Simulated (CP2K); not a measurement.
# CH4BFOSi (SMILES O=CB[SiH2]F) at AM1

Aim: the vertical ionisation energy of CH4BFOSi at AM1, from 2 runs. 

The calculation is run with CP2K 2026.2.

2 further runs of the same task are left out: 2 set aside as unsound or not needed.

**1. The system as given**

CH4BFOSi has 9 atoms, charge 0, and is taken as a singlet. As SMILES, `O=CB[SiH2]F`. The coordinates come from a PBE0-D4/def2-TZVP relaxation. This is one conformer, not always the lowest.

Bond lengths: O1–C2 1.227 Å, C2–B3 1.522 Å, B3–Si4 2.001 Å, Si4–F5 1.610 Å, C2–H6 1.099 Å, B3–H7 1.195 Å, Si4–H8 1.489 Å, Si4–H9 1.486 Å. Some angles: O1–C2–B3 90.0°, C2–B3–Si4 120.9°, B3–Si4–F5 110.9°, O1–C2–H6 122.9°, B3–C2–H6 147.1°, C2–B3–H7 117.0°, Si4–B3–H7 122.0°, B3–Si4–H8 109.8°, B3–Si4–H9 112.6°, F5–Si4–H8 107.4°.

**2. The energy at AM1**

job.inp

```
&global
    project_name job
    run_type ENERGY
    print_level MEDIUM
&end global

&force_eval
    method QUICKSTEP
    &dft
        charge 0
        multiplicity 1
        &qs
            method AM1
            eps_default 1.0E-10
            &se
                &coulomb
                    cutoff [angstrom] 50
                    rc_range [angstrom] 0
                &end coulomb
                &exchange
                    cutoff [angstrom] 50
                    rc_range [angstrom] 0
                &end exchange
            &end se
        &end qs
        &poisson
            periodic NONE
            poisson_solver ANALYTIC
        &end poisson
        &scf
            scf_guess ATOMIC
            eps_scf 1.0E-07
            max_scf 80
            added_mos 4
            &diagonalization
                algorithm STANDARD
            &end diagonalization
            &mixing
                method DIRECT_P_MIXING
                alpha 0.4
            &end mixing
        &end scf
        &print
            &moments
                periodic F
                reference COM
                max_moment 1
            &end moments
            &mo ON
                energies T
                occupation_numbers T
                ndigits 6
                &each
                    qs_scf 0
                &end each
                add_last NUMERIC
            &end mo
            &hirshfeld OFF
            &end hirshfeld
        &end print
    &end dft
    &subsys
        &cell
            abc [angstrom] 13 14.9 13.7
            periodic NONE
        &end cell
        &coord
            O      5.586550     8.136950     8.697850
            C      6.247750     8.798650     7.904450
            B      7.004150     7.545250     7.489850
            Si     6.298850     6.348950     6.049050
            F      5.015250     7.007350     5.334350
            H      6.113650     9.881550     7.772550
            H      7.984750     7.271650     8.115750
            H      7.340050     6.153950     5.002150
            H      5.881850     5.018450     6.563150
        &end coord
    &end subsys
&end force_eval
```

Run with:

```
$ OMP_NUM_THREADS=1 cp2k.psmp -i job.inp -o job.out
```

The log of the run:

```text
CP2K| version string:                                       CP2K version 2026.2
[...]
 GLOBAL| Method name                                                        CP2K
[...]
 GLOBAL| Run type                                                         ENERGY
[...]
                             - Atoms:                                          9
[...]
                             - Spherical basis functions:                     24
[...]
 Number of electrons:                                                         28
[...]
     1 P_Mix/Diag. 0.40E+00    0.0     0.73260030       -35.9365040650 -3.59E+01
[...]
    22 DIIS/Diag.  0.51E-07    0.0     0.00000009       -41.9500553819  2.13E-14
  *** SCF run converged in    22 steps ***
  Core-core repulsion energy [eV]:                           1768.12118536390017
  Core Hamiltonian energy [eV]:                             -1858.08810119285340
  Two-electron integral energy [eV]:                        -2103.10428794542440
  Electronic energy [eV]:                                   -2909.64024516556537
  Total energy [eV]:                                        -1141.51905980166543
  Atomic reference energy [eV]:                              1137.94514241574120
  Heat of formation [kcal/mol]:                               -82.41649935520212
[...]
 SE_DIPOLE| Moment [Debye]         -1.93778870      -0.74258777       0.42712087
 SE_DIPOLE| Derivative [a.u.]       0.00000000       0.00000000       0.00000000
 ENERGY| Total FORCE_EVAL ( QS ) energy [hartree]            -41.950055381936352
[...]
```

Run time: 0.24 s. Hardware: 1 thread of Arm Neoverse V2, shared host.

**3. The doublet cation, same level**

gas.inp

```
&GLOBAL
  PROJECT_NAME gas
  RUN_TYPE ENERGY
  PRINT_LEVEL MEDIUM
&END GLOBAL

&FORCE_EVAL
  METHOD QUICKSTEP
  &DFT
    CHARGE 1
    MULTIPLICITY 2
    LSD T
    &QS
      METHOD AM1
      EPS_DEFAULT 1.0E-10
      &SE
        &COULOMB
          CUTOFF [angstrom] 50
          RC_RANGE [angstrom] 0
        &END COULOMB
        &EXCHANGE
          CUTOFF [angstrom] 50
          RC_RANGE [angstrom] 0
        &END EXCHANGE
      &END SE
    &END QS
    &POISSON
      PERIODIC NONE
      POISSON_SOLVER ANALYTIC
    &END POISSON
    &SCF
      SCF_GUESS ATOMIC
      EPS_SCF 1.0E-07
      MAX_SCF 80
      ADDED_MOS 4
      &DIAGONALIZATION
        ALGORITHM STANDARD
      &END DIAGONALIZATION
      &MIXING
        METHOD DIRECT_P_MIXING
        ALPHA 0.4
      &END MIXING
    &END SCF
    &PRINT
      &MOMENTS
        PERIODIC F
        REFERENCE COM
        MAX_MOMENT 1
      &END MOMENTS
      &MO ON
        ENERGIES T
        OCCUPATION_NUMBERS T
        NDIGITS 6
        &EACH
          QS_SCF 0
        &END EACH
        ADD_LAST NUMERIC
      &END MO
      &HIRSHFELD OFF
      &END HIRSHFELD
    &END PRINT
  &END DFT
  &SUBSYS
    &CELL
      ABC 13 14.9 13.7
      PERIODIC NONE
    &END CELL
    &COORD
      O      5.586550     8.136950     8.697850
      C      6.247750     8.798650     7.904450
      B      7.004150     7.545250     7.489850
      Si     6.298850     6.348950     6.049050
      F      5.015250     7.007350     5.334350
      H      6.113650     9.881550     7.772550
      H      7.984750     7.271650     8.115750
      H      7.340050     6.153950     5.002150
      H      5.881850     5.018450     6.563150
    &END COORD
  &END SUBSYS
&END FORCE_EVAL
```

Run with:

```
$ OMP_NUM_THREADS=1 cp2k.psmp -i gas.inp > gas.out 2>&1
```

The log of the run:

```text
CP2K| version string:                                       CP2K version 2026.2
[...]
 GLOBAL| Method name                                                        CP2K
[...]
 GLOBAL| Run type                                                         ENERGY
[...]
                             - Atoms:                                          9
[...]
                             - Spherical basis functions:                     24
[...]
 Number of electrons:                                                         14
[...]
     1 P_Mix/Diag. 0.40E+00    0.0     0.36133905       -35.4407248813 -3.54E+01
[...]
    35 DIIS/Diag.  0.27E-07    0.0     0.00000009       -41.5919634197 -2.70E-13
  *** SCF run converged in    35 steps ***
  Core-core repulsion energy [eV]:                           1768.12118536390017
  Core Hamiltonian energy [eV]:                             -1818.42116407242406
  Two-electron integral energy [eV]:                        -2162.94980650381467
  Electronic energy [eV]:                                   -2899.89606732433140
  Total energy [eV]:                                        -1131.77488196043123
  Atomic reference energy [eV]:                              1137.94514241574120
  Heat of formation [kcal/mol]:                               142.28959763853084
[...]
 SE_DIPOLE| Moment [Debye]         -3.05381184      -3.51288955      -3.20299812
 SE_DIPOLE| Derivative [a.u.]       0.00000000       0.00000000       0.00000000
 ENERGY| Total FORCE_EVAL ( QS ) energy [hartree]            -41.591963419667906
[...]
```

Run time: 0.28 s. Hardware: 1 thread of Arm Neoverse V2, shared host.

**4. What came out**

At AM1:

| quantity | value |
| --- | --- |
| singlet CH4BFOSi: total energy | -41.95006 Eh |
| singlet CH4BFOSi: dipole moment | 2.12 D |
| singlet CH4BFOSi: HOMO energy | -10.23 eV |
| singlet CH4BFOSi: LUMO energy | 0.11 eV |
| singlet CH4BFOSi: HOMO–LUMO gap | 10.34 eV |
| singlet CH4BFOSi: heat of formation | -82.4 kcal/mol |
| doublet cation: total energy | -41.59196 Eh |
| doublet cation: HOMO energy (highest over α and β) | -16.12 eV |
| doublet cation: LUMO energy (lowest over α and β) | -9.11 eV |
| doublet cation: heat of formation | 142.3 kcal/mol |
| vertical ionisation energy (to the doublet cation) | 9.744 eV |

**Reading.** Removing an electron at fixed nuclei costs 9.74 eV (940 kJ/mol).
